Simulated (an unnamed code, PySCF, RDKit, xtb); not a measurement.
# C2H5CdF: which of the isomers drawn lies lowest?, part 2 of 2

Which of a sample of isomers of C2H5CdF is the most stable in the gas at 298.15 K, and what are its properties? The sample is small against all isomers, and the most stable one of this formula need not be in it. One structure proposed beforehand is put among the starts (marked given), to see whether the search confirms or beats it.

xtb, the unnamed code and PySCF; isolated molecules.

## 11. c495 at CCSD(T)/def2-SVP

Input file input.yaml:

```yaml
crystal:
  periodic: [false, false, false]
  atoms:
    - {symbol: C, position_ang: [-0.263776, 0.700397, -0.910165]}
    - {symbol: C, position_ang: [0.626068, -0.078854, 0.030678]}
    - {symbol: Cd, position_ang: [-0.364976, -1.062158, 1.669904]}
    - {symbol: F, position_ang: [1.285939, -1.074317, -0.697862]}
    - {symbol: H, position_ang: [0.320251, 1.110889, -1.752554]}
    - {symbol: H, position_ang: [-1.065932, 0.078231, -1.336576]}
    - {symbol: H, position_ang: [-0.735814, 1.544605, -0.382200]}
    - {symbol: H, position_ang: [1.410966, 0.593601, 0.422436]}
    - {symbol: H, position_ang: [-1.124227, -1.858894, 2.939240]}
basis:
  gaussian: {orbitals: def2-SVP}
correlation: {method: ccsd_t, frozen_orbitals: {F: 1, C: 1, Cd: 0, H: 0}}
```

The run is started by

```sh
$ dft run input.yaml --threads 2 --pin off --max-ram 5220MiB --events-out events.jsonl --progress --plain --runs-dir runs
```

Standard output (excerpt; [...] marks lines left out):

```text
Warning: RAYON_NUM_THREADS=2 ignored (pool sized by the plan → 2); use --threads N
Functional definition: HF
  name "HF"
[...]
1009 factors; integrals over basis functions are off by at most 1.1e-3 eV
[...]
mean field -9380.32116468 eV, -344.7204445918 hartree, gradient 2.9e-6 eV, S^2 0.000000; 0 other end points of the search recorded, 0 dependent functions left out
3 core orbitals not correlated: weight in the atoms' cores, before any rotation towards them, 1.000 or more for the frozen orbitals, at most 0.000 for the correlated occupied ones
reference -9380.32116468 eV, -344.7204445918 hartree; 20, 20 occupied and 75, 75 virtual orbitals, 1009 factors
second order -23.25498407 eV of doubles, -0.00000000 eV of singles
cycle   1  -23.10830551 eV  change    1.5e-1 eV  update   1.1e-1
[...]
cycle   9  -23.75239871 eV  change   -1.5e-5 eV  update   4.5e-5
perturbative correction -0.59195329 eV, -0.0217538822 hartree
Total energy: -9404.66551667 eV, -345.6150830265 hartree
```

Run time: 16 s. Hardware: 2 threads of Arm Neoverse V2, shared host; peak memory 0.52 GiB.

## 12. The ranking

Energies in kcal/mol from c205b; G adds the thermal terms to the CCSD(T)/def2-SVP + MP2/def2-TZVPP - MP2/def2-SVP energy. The columns left of the relaxed level are at the tight-binding geometries.

```tsv
label	SMILES	spin	GFN2-xTB	HF/STO-3G	r2SCAN-D4/def2-SVP	PBE0-D4/def2-SVP	HF/def2-SVP	MP2/def2-SVP	CCSD(T)/def2-SVP + MP2/def2-TZVPP - MP2/def2-SVP	G	share at equilibrium	T1
c205b	C[CH2][Cd][F]	singlet	0.0	0.0	0.0	0.0	0.0	0.0	0.0	0.0	100.0 %	0.015
c495	[CH3][CH]([F])[CdH] ‡	singlet	26.5	-2.9	20.1	29.9	31.8	35.4	33.3	30.9	< 0.1 %	0.013
```

‡ marks the bonded skeleton alone, with all bonds drawn single: no Lewis structure was assigned that passes a check against the bond lengths.

Lowest found: c205b, `C[CH2][Cd][F]`, a singlet of point group Cs. Bond lengths: C1–C2 1.524 Å, C2–Cd3 2.099 Å, Cd3–F4 1.940 Å, C1–H5 1.101 Å, C1–H6 1.101 Å, C1–H7 1.104 Å, C2–H8 1.102 Å, C2–H9 1.102 Å. Some angles: C1–C2–Cd3 115.0°, C2–Cd3–F4 180.0°, C1–C2–H8 111.1°, C1–C2–H9 111.0°, Cd3–C2–H8 106.4°, Cd3–C2–H9 106.4°, C2–C1–H5 112.3°, C2–C1–H6 112.3°, C2–C1–H7 111.1°, H8–C2–H9 106.3°.

```xyz
9

C    -2.2266   -1.6052   -1.0601
C    -0.9550   -1.7379   -1.8896
Cd    0.8099   -1.9754   -0.7787
F     2.4407   -2.1950    0.2479
H    -2.1980   -0.7327   -0.3888
H    -2.4097   -2.4907   -0.4315
H    -3.1125   -1.4827   -1.7072
H    -0.8046   -0.8529   -2.5285
H    -1.0146   -2.6034   -2.5688
```

## 13. Density, orbitals and dipole (PBE0/def2-TZVPD)

Input file input.yaml:

```yaml
crystal:
  periodic: [false, false, false]
  atoms:
    - symbol: C
      position_ang: [-2.226589, -1.605191, -1.060089]
    - symbol: C
      position_ang: [-0.954967, -1.737941, -1.889563]
    - symbol: Cd
      position_ang: [0.809851, -1.975410, -0.778720]
    - symbol: F
      position_ang: [2.440717, -2.194984, 0.247894]
    - symbol: H
      position_ang: [-2.197951, -0.732734, -0.388807]
    - symbol: H
      position_ang: [-2.409692, -2.490652, -0.431483]
    - symbol: H
      position_ang: [-3.112542, -1.482709, -1.707195]
    - symbol: H
      position_ang: [-0.804606, -0.852939, -2.528521]
    - symbol: H
      position_ang: [-1.014606, -2.603406, -2.568788]
basis:
  gaussian: {orbitals: def2-TZVPD}
output: {forces: true, orbitals: {seedname: orbitals}}
hamiltonian: {xc: pbe0}
```

The run is started by

```sh
$ dft run input.yaml --threads 2 --pin off --max-ram 5220MiB --events-out events.jsonl --progress --plain --runs-dir runs
```

Standard output (excerpt; [...] marks lines left out):

```text
Warning: RAYON_NUM_THREADS=2 ignored (pool sized by the plan → 2); use --threads N
[... 2 set-up lines as earlier in the session ...]
[...]
1220 factors; their error is unknown
[...]
mean field -9434.58203988 eV, -346.7144949764 hartree, gradient 1.7e-5 eV, S^2 0.000000; 0 other end points of the search recorded, 0 dependent functions left out
[...]
reference -9434.58208119 eV, -346.7144964941 hartree; 23, 23 occupied and 176, 176 virtual orbitals, 1220 factors
Total energy: -9434.58208119 eV, -346.7144964941 hartree
Atom 0 at    -2.226589    -1.605191    -1.060089 Å, force    -0.210654     0.024267     0.169549 eV/Å
Atom 1 at    -0.954967    -1.737941    -1.889563 Å, force    -0.025909     0.008664    -0.335463 eV/Å
Atom 2 at     0.809851    -1.975410    -0.778720 Å, force    -0.256819     0.034202    -0.151012 eV/Å
Atom 3 at     2.440717    -2.194984     0.247894 Å, force     0.240239    -0.032158     0.146006 eV/Å
Atom 4 at    -2.197951    -0.732734    -0.388807 Å, force    -0.000282    -0.221635    -0.177679 eV/Å
Atom 5 at    -2.409692    -2.490652    -0.431483 Å, force     0.055646     0.224305    -0.168404 eV/Å
Atom 6 at    -3.112542    -1.482709    -1.707195 Å, force     0.228732    -0.031420     0.139395 eV/Å
Atom 7 at    -0.804606    -0.852939    -2.528521 Å, force    -0.043329    -0.225113     0.185488 eV/Å
Atom 8 at    -1.014606    -2.603406    -2.568788 Å, force     0.012375     0.218887     0.192119 eV/Å
Dipole moment:    -0.642451     0.086238    -0.394159 e Å
```

Wall time 7.5 s (2 threads of Arm Neoverse V2, shared host); peak memory 0.43 GiB.

## 14. Frequencies after a tight-binding relaxation (GFN2-xTB)

Input file start.xyz:

```xyz
9
c205b
C     -2.226589    -1.605191    -1.060089
C     -0.954967    -1.737941    -1.889563
Cd     0.809851    -1.975410    -0.778720
F      2.440717    -2.194984     0.247894
H     -2.197951    -0.732734    -0.388807
H     -2.409692    -2.490652    -0.431483
H     -3.112542    -1.482709    -1.707195
H     -0.804606    -0.852939    -2.528521
H     -1.014606    -2.603406    -2.568788
```

The run is started by

```sh
$ xtb start.xyz --gfn 2 --ohess tight
```

Standard output (excerpt; [...] marks lines left out):

```text
* xtb version 6.7.1
[...]
          :  # basis functions                  21          :
[...]
          :  # electrons                        22          :
[...]
          :  Hamiltonian                  GFN2-xTB          :
[...]
          :  net charge                          0          :
          :  unpaired electrons                  0          :
[...]
   *** convergence criteria satisfied after 10 iterations ***
[...]
   *** GEOMETRY OPTIMIZATION CONVERGED AFTER 17 ITERATIONS ***
[...]
   *** convergence criteria satisfied after 3 iterations ***
[...]
         ::                     SUMMARY                     ::
         :::::::::::::::::::::::::::::::::::::::::::::::::::::
         :: total energy             -12.150728526661 Eh    ::
         :: gradient norm              0.000425620711 Eh/a0 ::
         :: HOMO-LUMO gap              3.163482245219 eV    ::
         ::.................................................::
         :: SCC energy               -12.251974409553 Eh    ::
         :: -> isotropic ES            0.082700795220 Eh    ::
         :: -> anisotropic ES          0.002813069268 Eh    ::
         :: -> anisotropic XC          0.004732187716 Eh    ::
         :: -> dispersion             -0.003963162101 Eh    ::
         :: repulsion energy           0.101245882892 Eh    ::
         :: add. restraining           0.000000000000 Eh    ::
         :: total charge               0.000000000000 e     ::
         :::::::::::::::::::::::::::::::::::::::::::::::::::::
[...]
        11        2.0000           -0.3798018             -10.3349 (HOMO)
        12                         -0.2635459              -7.1715 (LUMO)
[...]
molecular dipole:
                 x           y           z       tot (Debye)
 q only:       -0.653       0.119      -1.762
   full:       -0.091       0.057      -1.974       5.024
molecular quadrupole (traceless):
[...]
          | TOTAL ENERGY              -12.150728526662 Eh   |
          | TOTAL ENTHALPY            -12.080845801287 Eh   |
          | TOTAL FREE ENERGY         -12.118282296113 Eh   |
          | GRADIENT NORM               0.000425640497 Eh/α |
[...]
```

## 15. Electronic excitations (TD-CAM-B3LYP/def2-SVPD)

An in-house driver calls PySCF's response routines at TD-CAM-B3LYP/def2-SVPD; it has no typed input.

Standard output:

```text
coarse grid: 36232 points
cycle   1  E = -345.5052956076  dE = -1.315e+01  |g| = 2.008e+00  |ddm| = 7.052e+00
cycle   2  E = -332.7565011323  dE =  1.275e+01  |g| = 7.288e+00  |ddm| = 1.001e+02
cycle   3  E = -346.5391389177  dE = -1.378e+01  |g| = 3.919e-01  |ddm| = 9.993e+01
cycle   4  E = -346.5462488278  dE = -7.110e-03  |g| = 4.224e-01  |ddm| = 9.505e-01
cycle   5  E = -346.5756218286  dE = -2.937e-02  |g| = 4.900e-02  |ddm| = 2.920e-01
cycle   6  E = -346.5763859563  dE = -7.641e-04  |g| = 7.426e-03  |ddm| = 1.141e-01
cycle   7  E = -346.5764209793  dE = -3.502e-05  |g| = 4.664e-03  |ddm| = 3.014e-02
cycle   8  E = -346.5764265859  dE = -5.607e-06  |g| = 1.562e-03  |ddm| = 8.543e-03
final grid: 75288 points
cycle   9  E = -346.5763201565  dE = -9.512e-08  |g| = 2.021e-03  |ddm| = 5.400e-03
cycle  10  E = -346.5763196310  dE =  5.254e-07  |g| = 2.559e-03  |ddm| = 4.682e-03
cycle  11  E = -346.5763210940  dE = -1.463e-06  |g| = 2.596e-04  |ddm| = 2.637e-03
cycle  12  E = -346.5763211055  dE = -1.158e-08  |g| = 4.419e-05  |ddm| = 2.064e-04
cycle  13  E = -346.5763211067  dE = -1.164e-09  |g| = 8.657e-06  |ddm| = 1.558e-04
cycle  14  E = -346.5763211067  dE = -2.478e-11  |g| = 2.557e-06  |ddm| = 2.144e-05
converged SCF energy = -346.5763211067

Static polarisability (au): isotropic 55.164, principal 44.511 47.419 73.561

Singlet excitations
state   eV       nm        f      main configurations
  1   6.3339    195.7   0.23436   H->L 0.84, H->L+1 0.10
  2   6.5589    189.0   0.17021   H->L+1 0.87, H->L 0.09
  3   6.6134    187.5   0.07246   H->L+2 0.97
  4   7.1940    172.3   0.02222   H-1->L 0.91
  5   7.2067    172.0   0.02103   H-2->L 0.92
  6   7.9081    156.8   0.08185   H->L+3 0.52, H-4->L 0.20, H-1->L+2 0.11
  7   7.9768    155.4   0.00001   H-1->L+1 0.85, H-2->L+2 0.08
  8   8.0138    154.7   0.01869   H-2->L+1 0.35, H->L+3 0.29, H-4->L 0.28

Triplet excitations (Tamm-Dancoff, eV): 5.0355 6.0002 6.0872
```

The roots found:

```tsv
excited state	energy (eV)	strength
1	6.334	0.2344
2	6.559	0.1702
3	6.613	0.0725
4	7.194	0.0222
5	7.207	0.0210
6	7.908	0.0819
7	7.977	0.0000
8	8.014	0.0187
```

## 16. The cation at the same geometry (PBE0/def2-TZVPD)

Edit input.yaml of step 13 so:

```diff
@@ -23,3 +23,4 @@
   gaussian: {orbitals: def2-TZVPD}
-output: {forces: true, orbitals: {seedname: orbitals}}
-hamiltonian: {xc: pbe0}
+hamiltonian: {xc: {name: PBE0}}
+total_charge: 1
+magnetization: {spin_polarized: true, initial_magnetization: 1}
```

The run is started by

```sh
$ dft run input.yaml --threads 2 --pin off --max-ram 5220MiB --events-out events.jsonl --progress --plain --runs-dir runs
```

Standard output:

```text
Warning: RAYON_NUM_THREADS=2 ignored (pool sized by the plan → 2); use --threads N
[... 2 set-up lines as earlier in the session ...]
  parameter a = 0.25
  parameter kappa = 0.804
  parameter beta = 0.06672455060314922
  exchange = (1 - a)*pbe_x(kappa = kappa, mu = beta*pi^2/3) + a*exact_x
  correlation = pbe_c(beta = beta)
1220 factors; their error is unknown
mean field evaluation 1: about -9401.1139 eV, gradient 7.8e1 eV
mean field evaluation 2: about -9243.3968 eV, gradient 1.9e2 eV
mean field evaluation 4: about -9424.0018 eV, gradient 1.3e1 eV
mean field evaluation 8: about -9424.6104 eV, gradient 2.9e-1 eV
mean field evaluation 16: about -9424.6735 eV, gradient 3.0e-3 eV
mean field -9424.67344776 eV, -346.3503609319 hartree, gradient 2.6e-5 eV, S^2 0.754670; 2 other end points of the search recorded, 0 dependent functions left out
reference -9424.67348825 eV, -346.3503624202 hartree; 23, 22 occupied and 176, 177 virtual orbitals, 1220 factors
Total energy: -9424.67348825 eV, -346.3503624202 hartree
```

Wall time 12 s (2 threads of Arm Neoverse V2, shared host); peak memory 0.54 GiB.

Difference from the parent: 9.91 eV.

## 17. The anion at the same geometry (PBE0/def2-TZVPD)

Edit input.yaml of step 16 so:

```diff
@@ -22,5 +22,11 @@
 basis:
-  gaussian: {orbitals: def2-TZVPD}
-hamiltonian: {xc: {name: PBE0}}
-total_charge: 1
-magnetization: {spin_polarized: true, initial_magnetization: 1}
+  gaussian:
+    orbitals: def2-TZVPD
+total_charge: -1
+magnetization:
+  spin_polarized: true
+  initial_magnetization: 1
+hamiltonian:
+  xc: {name: PBE0}
+scf:
+  lower_state_search: "off"
```

The run is started by

```sh
$ dft run input.yaml --threads 2 --pin off --max-ram 5220MiB --events-out events.jsonl --progress --plain --runs-dir runs
```

Standard output (excerpt; [...] marks lines left out):

```text
Warning: RAYON_NUM_THREADS=2 ignored (pool sized by the plan → 2); use --threads N
[... 2 set-up lines as earlier in the session ...]
[...]
1220 factors; their error is unknown
[...]
mean field -9434.01875972 eV, -346.6937948120 hartree, gradient 7.4e-6 eV, S^2 0.751873; 0 other end points of the search recorded, 0 dependent functions left out
reference -9434.01879613 eV, -346.6937961501 hartree; 24, 23 occupied and 175, 176 virtual orbitals, 1220 factors
Total energy: -9434.01879613 eV, -346.6937961501 hartree
Checks for a lower state left out: stability, starts, cluster_reference, orbital_swaps, neighbouring_geometries, increment
```

Run time: 8.1 s. Hardware: 2 threads of Arm Neoverse V2, shared host; peak memory 0.49 GiB.

Parent less the species with the added electron: -0.56 eV. The extra electron isn't bound at this geometry, so the number measures the basis, not the molecule.

## 18. The triplet at the same geometry (PBE0/def2-TZVPD)

Input file input.yaml:

```yaml
crystal:
  periodic: [false, false, false]
  atoms:
    - {symbol: C, position_ang: [-2.226589, -1.605191, -1.060089]}
    - {symbol: C, position_ang: [-0.954967, -1.737941, -1.889563]}
    - {symbol: Cd, position_ang: [0.809851, -1.975410, -0.778720]}
    - {symbol: F, position_ang: [2.440717, -2.194984, 0.247894]}
    - {symbol: H, position_ang: [-2.197951, -0.732734, -0.388807]}
    - {symbol: H, position_ang: [-2.409692, -2.490652, -0.431483]}
    - {symbol: H, position_ang: [-3.112542, -1.482709, -1.707195]}
    - {symbol: H, position_ang: [-0.804606, -0.852939, -2.528521]}
    - {symbol: H, position_ang: [-1.014606, -2.603406, -2.568788]}
basis:
  gaussian:
    orbitals: def2-TZVPD
magnetization:
  spin_polarized: true
  initial_magnetization: 2
hamiltonian:
  xc: {name: PBE0}
```

The run is started by

```sh
$ dft run input.yaml --threads 2 --pin off --max-ram 5220MiB --events-out events.jsonl --progress --plain --runs-dir runs
```

Standard output (excerpt; [...] marks lines left out):

```text
Warning: RAYON_NUM_THREADS=2 ignored (pool sized by the plan → 2); use --threads N
[... 7 set-up lines as earlier in the session ...]
1220 factors; their error is unknown
mean field evaluation 1: about -9418.1422 eV, gradient 5.2e1 eV
mean field evaluation 2: about -9376.9143 eV, gradient 1.2e2 eV
mean field evaluation 4: about -9429.4666 eV, gradient 3.6e0 eV
mean field evaluation 8: about -9429.5769 eV, gradient 1.1e-1 eV
mean field evaluation 16: about -9429.6423 eV, gradient 2.2e-3 eV
mean field evaluation 32: about -9429.6268 eV, gradient 1.2e0 eV
mean field -9429.64230071 eV, -346.5329629098 hartree, gradient 2.7e-5 eV, S^2 2.005303; 4 other end points of the search recorded, 0 dependent functions left out
reference -9429.64234412 eV, -346.5329645054 hartree; 24, 22 occupied and 175, 177 virtual orbitals, 1220 factors
Total energy: -9429.64234412 eV, -346.5329645054 hartree
```

Wall time 15 s (2 threads of Arm Neoverse V2, shared host); peak memory 0.54 GiB.

It lies 4.94 eV above the singlet.

## 19. Results

The summary covers parts 1 to 2.

| quantity | value |
| --- | --- |
| lowest structure found | C[CH2][Cd][F], singlet, Cs |
| next finalist | [CH3][CH]([F])[CdH] ‡, singlet, 30.9 kcal/mol higher in G |
| share at equilibrium, among the finalists | 100.0 % |
| funnel | 10 starts, 4 minima at GFN2-xTB, 6 screening runs, 3 relaxed, 2 ranked |
| harmonic wavenumbers, lowest and highest (PBE0-D4/def2-SVP) | 98 and 3149 cm⁻¹ |
| rotational constants, same geometry | 0.7919, 0.06446, 0.06097 cm⁻¹ |
| dipole moment (PBE0/def2-TZVPD) | 3.64 D |
| HOMO energy (PBE0/def2-TZVPD) | -7.84 eV |
| LUMO energy (PBE0/def2-TZVPD) | -0.89 eV |
| HOMO–LUMO gap (PBE0/def2-TZVPD) | 6.95 eV |
| lowest excitation (TD-CAM-B3LYP/def2-SVPD) | 6.33 eV (f = 0.234) |
| lowest triplet excitation, same level, Tamm-Dancoff | 5.04 eV |
| vertical ionisation energy | 9.91 eV |
| vertical electron affinity | -0.56 eV (unbound: the value depends on the basis) |
| vertical triplet less singlet | +4.94 eV |

`C[CH2][Cd][F]` comes out lowest. Among the finalists first place is clear (30.9 kcal/mol); structures outside the list aren't covered. GFN2-xTB, r2SCAN-D4/def2-SVP, PBE0-D4/def2-SVP, HF/def2-SVP and MP2/def2-SVP already put its bonding pattern lowest among the structures in one piece; HF/STO-3G favours the singlet [CH3][CH]([F])[CdH] ‡. Spin-orbit coupling, which matters for elements this heavy, is left out. The structure proposed beforehand is the winner. Lowest found is not proven lowest: the search is finite, and each finalist counts with one conformer. Only 1 drawn pattern was tried, so whole families of isomers are missing, and the result ranks this sample alone. The lowest isomer need not be the one that is made and kept in a bottle, which depends on barriers.

‡ marks the bonded skeleton alone, with all bonds drawn single: no Lewis structure was assigned that passes a check against the bond lengths.
